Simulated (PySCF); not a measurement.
# CH₇BClNSi: core binding energies at several levels of theory, part 4 of 4

PySCF 2.14.0. Atoms count from 0. The steps go on from the part before.

### Step 10. Core holes by ΔSCF: SCAN, non-relativistic

Job settings and geometry (Å):

```
{"job": {"kind": "xps", "x2c": false}, "charge": 0, "multiplicity": 1}
N     -2.002301     0.218711     0.686954
B     -1.003660    -0.580323     0.134289
Cl    -1.462535    -1.630379    -1.238785
C      0.486210    -0.563221     0.616309
Si     1.567838     0.485075    -0.521045
H     -1.832892     0.848104     1.459785
H     -2.951936     0.224660     0.339304
H      0.906969    -1.581871     0.606206
H      0.582911    -0.162022     1.639068
H      1.570520    -0.067020    -1.908300
H      1.052198     1.889328    -0.568516
H      2.976939     0.524890    -0.018896
```

With the program's defaults for keys left out, this is: delta-SCF UKS SCAN, pcX-2 on the ionised atom, pcseg-1 elsewhere, non-relativistic.

The program printed:

```text
ground state, core basis on atom 0 (N), 144 functions
  cycle   1  E = -871.60297571  |g| = 5.50e-01
  cycle   2  E = -871.53951570  |g| = 7.43e-01
  cycle   3  E = -871.67390464  |g| = 1.01e-01
  cycle   4  E = -871.67641140  |g| = 3.47e-02
  cycle   5  E = -871.67671438  |g| = 1.09e-02
  cycle   6  E = -871.67674361  |g| = 3.56e-03
  cycle   7  E = -871.67674789  |g| = 1.13e-03
  cycle   8  E = -871.67674882  |g| = 3.66e-04
  E(ground) = -871.71807178 Eh
hole in N 1s of atom 0
  cycle   1  E = -856.08733410  |g| = 1.86e+00
  cycle   2  E = -855.47135696  |g| = 2.03e+00
  cycle   3  E = -856.71160322  |g| = 4.02e-01
  cycle   4  E = -856.74666571  |g| = 2.49e-01
  cycle   5  E = -856.78370223  |g| = 4.24e-02
  cycle   6  E = -856.78450529  |g| = 1.86e-02
  cycle   7  E = -856.78469839  |g| = 4.45e-03
  cycle   8  E = -856.78471072  |g| = 1.68e-03
  cycle   9  E = -856.78471311  |g| = 5.73e-04
  cycle  10  E = -856.78471114  |g| = 1.63e-04
  E(ion) = -856.82427532 Eh   <S^2> = 0.7637   hole on atom = 1.000   binding energy = 405.281 eV
ground state, core basis on atom 1 (B), 144 functions
  cycle   1  E = -871.66026281  |g| = 4.61e-02
  cycle   2  E = -871.65993354  |g| = 4.73e-02
  cycle   3  E = -871.66052981  |g| = 1.14e-02
  cycle   4  E = -871.66056795  |g| = 3.61e-03
  cycle   5  E = -871.66057047  |g| = 4.43e-04
  E(ground) = -871.70538052 Eh
hole in B 1s of atom 1
  cycle   1  E = -864.01427114  |g| = 1.18e+00
  cycle   2  E = -861.51237166  |g| = 2.12e+00
  cycle   3  E = -864.25125131  |g| = 5.03e-01
  cycle   4  E = -864.36137102  |g| = 3.64e-01
  cycle   5  E = -864.41905153  |g| = 1.40e-01
  cycle   6  E = -864.42913079  |g| = 3.46e-02
  cycle   7  E = -864.42943491  |g| = 2.12e-02
  cycle   8  E = -864.42965373  |g| = 8.84e-03
  cycle   9  E = -864.42974700  |g| = 8.66e-03
  cycle  10  E = -864.42977749  |g| = 1.99e-02
  cycle  11  E = -864.42973078  |g| = 6.60e-03
  cycle  12  E = -864.42976639  |g| = 5.34e-03
  cycle  13  E = -864.42651196  |g| = 1.79e-01
  cycle  14  E = -864.38075918  |g| = 4.81e-01
  cycle  15  E = -864.28858166  |g| = 7.83e-01
  cycle  16  E = -864.26266042  |g| = 8.47e-01
  cycle  17  E = -864.33418030  |g| = 6.52e-01
  cycle  18  E = -864.42976604  |g| = 2.71e-03
  cycle  19  E = -864.42976886  |g| = 2.99e-03
  cycle  20  E = -864.42976983  |g| = 1.40e-03
  cycle  21  E = -864.42979179  |g| = 1.39e-02
  cycle  22  E = -864.42976902  |g| = 1.70e-03
  cycle  23  E = -864.42976832  |g| = 4.79e-04
  E(ion) = -864.47245717 Eh   <S^2> = 0.8022   hole on atom = 0.996   binding energy = 196.818 eV
ground state, core basis on atom 2 (Cl), 155 functions
  cycle   1  E = -871.68832858  |g| = 3.23e-02
  cycle   2  E = -871.68835718  |g| = 1.54e-02
  cycle   3  E = -871.68838763  |g| = 9.26e-03
  cycle   4  E = -871.68840447  |g| = 3.32e-03
  cycle   5  E = -871.68840730  |g| = 4.62e-04
  E(ground) = -871.71364593 Eh
hole in Cl 1s of atom 2
  cycle   1  E = -766.88704642  |g| = 5.42e+00
  cycle   2  E = -767.45367219  |g| = 2.09e+00
  cycle   3  E = -767.90707484  |g| = 6.77e-01
  cycle   4  E = -768.04907219  |g| = 3.47e-01
  cycle   5  E = -768.10209266  |g| = 1.29e-01
  cycle   6  E = -768.10911386  |g| = 3.41e-02
  cycle   7  E = -768.10953373  |g| = 1.83e-02
  cycle   8  E = -768.10971694  |g| = 2.96e-03
  cycle   9  E = -768.10972156  |g| = 9.49e-04
  cycle  10  E = -768.10972090  |g| = 2.73e-04
  E(ion) = -768.14571001 Eh   <S^2> = 0.7521   hole on atom = 1.000   binding energy = 2818.227 eV
hole in Cl 2p of atom 2
  cycle   1  E = -863.64331217  |g| = 1.70e+00
  cycle   2  E = -863.71509361  |g| = 1.20e+00
  cycle   3  E = -864.05659548  |g| = 2.82e-01
  cycle   4  E = -864.08183010  |g| = 1.80e-01
  cycle   5  E = -864.09658030  |g| = 4.15e-02
  cycle   6  E = -864.09726706  |g| = 1.93e-02
  cycle   7  E = -864.09747055  |g| = 4.08e-03
  cycle   8  E = -864.09747971  |g| = 9.52e-04
  cycle   9  E = -864.09748039  |g| = 2.43e-04
  E(ion) = -864.13351932 Eh   <S^2> = 0.7515   hole on atom = 1.001   binding energy = 206.266 eV
  2p3/2 = 205.684 eV   2p1/2 = 207.310 eV
ground state, core basis on atom 3 (C), 144 functions
  cycle   1  E = -871.66443446  |g| = 4.32e-02
  cycle   2  E = -871.66443537  |g| = 2.23e-02
  cycle   3  E = -871.66452152  |g| = 1.38e-02
  cycle   4  E = -871.66456794  |g| = 4.66e-03
  cycle   5  E = -871.66456911  |g| = 6.45e-04
  cycle   6  E = -871.66456990  |g| = 1.19e-04
  E(ground) = -871.70772783 Eh
hole in C 1s of atom 3
  cycle   1  E = -860.43709524  |g| = 1.51e+00
  cycle   2  E = -859.73305826  |g| = 1.82e+00
  cycle   3  E = -860.95239686  |g| = 3.64e-01
  cycle   4  E = -860.99101325  |g| = 2.10e-01
  cycle   5  E = -861.01199849  |g| = 5.52e-02
  cycle   6  E = -861.01317241  |g| = 1.91e-02
  cycle   7  E = -861.01335920  |g| = 7.43e-03
  cycle   8  E = -861.01339150  |g| = 1.74e-03
  cycle   9  E = -861.01339241  |g| = 6.35e-04
  cycle  10  E = -861.01339484  |g| = 2.17e-04
  E(ion) = -861.05442597 Eh   <S^2> = 0.7666   hole on atom = 1.000   binding energy = 289.891 eV
ground state, core basis on atom 4 (Si), 155 functions
  cycle   1  E = -871.70108949  |g| = 2.43e-02
  cycle   2  E = -871.70108051  |g| = 1.53e-02
  cycle   3  E = -871.70111893  |g| = 8.61e-03
  cycle   4  E = -871.70113899  |g| = 2.30e-03
  cycle   5  E = -871.70113979  |g| = 4.17e-04
  E(ground) = -871.70367531 Eh
hole in Si 1s of atom 4
  cycle   1  E = -802.95029082  |g| = 4.32e+00
  cycle   2  E = -803.16213653  |g| = 2.05e+00
  cycle   3  E = -803.75192063  |g| = 6.44e-01
  cycle   4  E = -803.96439897  |g| = 2.54e-01
  cycle   5  E = -803.99331254  |g| = 1.13e-01
  cycle   6  E = -803.99911560  |g| = 3.06e-02
  cycle   7  E = -803.99949041  |g| = 1.23e-02
  cycle   8  E = -803.99956386  |g| = 5.27e-03
  cycle   9  E = -803.99957759  |g| = 1.28e-03
  cycle  10  E = -803.99957969  |g| = 3.43e-04
  E(ion) = -804.00885360 Eh   <S^2> = 0.7524   hole on atom = 1.000   binding energy = 1842.070 eV
hole in Si 2p of atom 4
  cycle   1  E = -867.44037857  |g| = 1.22e+00
  cycle   2  E = -867.37993834  |g| = 1.02e+00
  cycle   3  E = -867.73525403  |g| = 2.05e-01
  cycle   4  E = -867.75669110  |g| = 9.18e-02
  cycle   5  E = -867.75985314  |g| = 4.50e-02
  cycle   6  E = -867.76086558  |g| = 9.96e-03
  cycle   7  E = -867.76090854  |g| = 4.94e-03
  cycle   8  E = -867.76092108  |g| = 1.18e-03
  cycle   9  E = -867.76092229  |g| = 2.89e-04
  E(ion) = -867.77494805 Eh   <S^2> = 0.7522   hole on atom = 1.002   binding energy = 106.906 eV
  2p3/2 = 106.703 eV   2p1/2 = 107.319 eV
```

Run time: 44 s. Hardware: 1 thread of Arm Neoverse V1, shared host; peak memory 0.59 GiB.

The holes in one table. −ε is the ground-state orbital energy:

```tsv
hole	stands for	environment	ΔSCF (eV; 2p as the shell's mean)	−ε (eV)	⟨S²⟩
N1s on N0	N0	nitrogen bonded to B, 2 H	405.28	386.1	0.764
B1s on B1	B1	boron bonded to C, Cl, N	196.82	181.2	0.802
Cl1s on Cl2	Cl2	chlorine bonded to B	2818.23	2753.2	0.752
Cl2p on Cl2	Cl2	chlorine bonded to B	206.23	192.9	0.751
C1s on C3	C3	sp3 CH2 bonded to B and Si	289.89	273.2	0.767
Si1s on Si4	Si4	silicon bonded to C, 3 H	1842.07	1789.0	0.752
Si2p on Si4	Si4	silicon bonded to C, 3 H	106.91	96.1	0.752
```

With the spin-orbit splitting: Cl2 2p3/2 205.68, 2p1/2 207.31 eV; Si4 2p3/2 106.70, 2p1/2 107.32 eV. The table gives each 2p level as the mean over the whole 2p shell (two parts 2p3/2, one part 2p1/2), which differs a little from the single hole in the log.

### Step 11. Outcome

This closing draws on all 4 parts.

| quantity | value |
| --- | --- |
| point group | C1 |
| rotational constants (main isotopes) | 4.32, 1.75, 1.40 GHz |
| N1s binding energies, SCAN/pcX-2 | N0 405.49 eV |
| B1s binding energies, SCAN/pcX-2 | B1 196.86 eV |
| Cl1s binding energies, SCAN/pcX-2 | Cl2 2828.27 eV |
| Cl2p binding energies, SCAN/pcX-2 | Cl2 206.24 eV |
| C1s binding energies, SCAN/pcX-2 | C3 290.00 eV |
| Si1s binding energies, SCAN/pcX-2 | Si4 1846.42 eV |
| Si2p binding energies, SCAN/pcX-2 | Si4 106.86 eV |
| N1s binding energies, B3LYP/pcX-2 | N0 405.41 eV |
| B1s binding energies, B3LYP/pcX-2 | B1 197.09 eV |
| Cl1s binding energies, B3LYP/pcX-2 | Cl2 2825.84 eV |
| Cl2p binding energies, B3LYP/pcX-2 | Cl2 205.83 eV |
| C1s binding energies, B3LYP/pcX-2 | C3 289.99 eV |
| Si1s binding energies, B3LYP/pcX-2 | Si4 1845.07 eV |
| Si2p binding energies, B3LYP/pcX-2 | Si4 106.84 eV |
| N1s binding energies, PBE0/pcX-2 | N0 404.93 eV |
| B1s binding energies, PBE0/pcX-2 | B1 196.47 eV |
| Cl1s binding energies, PBE0/pcX-2 | Cl2 2825.23 eV |
| Cl2p binding energies, PBE0/pcX-2 | Cl2 205.65 eV |
| C1s binding energies, PBE0/pcX-2 | C3 289.53 eV |
| Si1s binding energies, PBE0/pcX-2 | Si4 1844.22 eV |
| Si2p binding energies, PBE0/pcX-2 | Si4 106.50 eV |
| N1s binding energies, PBE/pcX-2 | N0 404.57 eV |
| B1s binding energies, PBE/pcX-2 | B1 195.89 eV |
| Cl1s binding energies, PBE/pcX-2 | Cl2 2823.74 eV |
| Cl2p binding energies, PBE/pcX-2 | Cl2 205.18 eV |
| C1s binding energies, PBE/pcX-2 | C3 289.14 eV |
| Si1s binding energies, PBE/pcX-2 | Si4 1843.06 eV |
| Si2p binding energies, PBE/pcX-2 | Si4 106.17 eV |
| N1s binding energies, HF/pcX-2 | N0 405.14 eV |
| Cl1s binding energies, HF/pcX-2 | Cl2 2829.30 eV |
| Cl2p binding energies, HF/pcX-2 | Cl2 205.75 eV |
| C1s binding energies, HF/pcX-2 | C3 289.75 eV |
| Si1s binding energies, HF/pcX-2 | Si4 1847.34 eV |
| Si2p binding energies, HF/pcX-2 | Si4 106.34 eV |
| N1s binding energies, SCAN/pcX-1 | N0 405.52 eV |
| B1s binding energies, SCAN/pcX-1 | B1 196.88 eV |
| Cl1s binding energies, SCAN/pcX-1 | Cl2 2828.29 eV |
| Cl2p binding energies, SCAN/pcX-1 | Cl2 206.34 eV |
| C1s binding energies, SCAN/pcX-1 | C3 289.99 eV |
| Si1s binding energies, SCAN/pcX-1 | Si4 1846.48 eV |
| Si2p binding energies, SCAN/pcX-1 | Si4 107.02 eV |
| N1s binding energies, SCAN/def2-TZVP | N0 405.97 eV |
| B1s binding energies, SCAN/def2-TZVP | B1 197.17 eV |
| Cl1s binding energies, SCAN/def2-TZVP | Cl2 2832.42 eV |
| Cl2p binding energies, SCAN/def2-TZVP | Cl2 206.79 eV |
| C1s binding energies, SCAN/def2-TZVP | C3 290.41 eV |
| Si1s binding energies, SCAN/def2-TZVP | Si4 1850.27 eV |
| Si2p binding energies, SCAN/def2-TZVP | Si4 107.13 eV |
| N1s binding energies, SCAN/pcX-2, non-relativistic | N0 405.28 eV |
| B1s binding energies, SCAN/pcX-2, non-relativistic | B1 196.82 eV |
| Cl1s binding energies, SCAN/pcX-2, non-relativistic | Cl2 2818.23 eV |
| Cl2p binding energies, SCAN/pcX-2, non-relativistic | Cl2 206.23 eV |
| C1s binding energies, SCAN/pcX-2, non-relativistic | C3 289.89 eV |
| Si1s binding energies, SCAN/pcX-2, non-relativistic | Si4 1842.07 eV |
| Si2p binding energies, SCAN/pcX-2, non-relativistic | Si4 106.91 eV |

What this shows: Single values in the summary come from the first run of each kind that ended normally (SCAN/pcX-2), which need not be the best level. Over 7 steps the energy fell by 0.141 eV; of the close pairs, Si4–H9 changed most, 1.441 to 1.493 Å.
